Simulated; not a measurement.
# CuCl: the cost of one run

Method: DFT PBE, scalar-relativistic, plane waves, PAW.

## Step 1: The system as given

It takes space group Cmme (No. 67, orthorhombic). The conventional cell has a = 5.528 Å, b = 5.887 Å, c = 6.606 Å, α = 90.00°, β = 90.00°, γ = 90.00°. Cu (site symmetry 2/m) is surrounded by 2 Cl at 2.15 Å. Cl (site symmetry mm2) has 2 Cu at 2.15 Å as nearest neighbours.

As a file:

```
Cu Cl
1.0
     2.76424   -2.94326    0.00000
     2.76424    2.94326    0.00000
     0.00000    0.00000    6.60607
Cu Cl
2 2
Direct
  0.00000 0.50000 0.50000
  0.50000 0.00000 0.50000
  0.75000 0.25000 0.74907
  0.25000 0.75000 0.25094
```

The cell was relaxed beforehand at this level, from a generated guess; it is a trial structure. At a tolerance of 0.02 Å it has space group Cmme (No. 67); it has 26.87 Å³/atom, an uncorrected energy of -0.45 eV/atom over the elements.

## Step 2: Electronic structure at the relaxed geometry

The input, input.yaml:

```yaml
crystal:
  lattice:
    - [2.764241, -2.94326, 0.0]
    - [2.764241, 2.94326, 0.0]
    - [0.0, 0.0, 6.606068]
  atoms:
    - { symbol: Cu, position: [0.0, 0.5, 0.5] }
    - { symbol: Cu, position: [0.5, 0.0, 0.5] }
    - { symbol: Cl, position: [0.75, 0.25, 0.749065] }
    - { symbol: Cl, position: [0.25, 0.75, 0.250935] }
basis:
  ecutwfc: 420
kpoints:
  mp_grid: { grid: [8, 8, 4] }
  band_path:
    path:
      - [[0.0, 0.0, 0.0], [-0.5, 0.5, 0.0], [-0.47051318, 0.52948682, 0.0]]
      - [[0.47051318, 0.47051318, 0.0], [0.0, 0.0, 0.0], [0.0, 0.0, 0.5], [0.47051318, 0.47051318, 0.5]]
      - [[-0.47051318, 0.52948682, 0.5], [-0.5, 0.5, 0.5], [-0.5, 0.5, 0.0]]
      - [[0.0, 0.0, 0.0], [0.0, 0.5, 0.0], [0.0, 0.5, 0.5], [0.0, 0.0, 0.5], [-0.5, 0.5, 0.5]]
    npoints: 14
hamiltonian:
  xc: pbe
scf:
  occupations: { method: gaussian, width: 0.02 }
  n_extra_bands: 10
output:
  forces: true
  stress: true
  eigenvalues: true
  populations: true
  dos: { projected: true, de: 0.02, nscf_kmesh: { grid: [12, 12, 6] } }
  bader: true
  write_density: true
  write_potential: true
  elf: true
  volumetric_format: npy
```

Started as:

```
$ dft run input.yaml --threads 1 --pin off --max-ram 3072MiB --backend cpu --events-out ev --progress --plain --runs-dir out
```

**Question.** How long does this run take on 1 thread of Arm Neoverse V1, shared host, and how much memory does it need?

About 90 s, with a peak of 0.6 GiB.
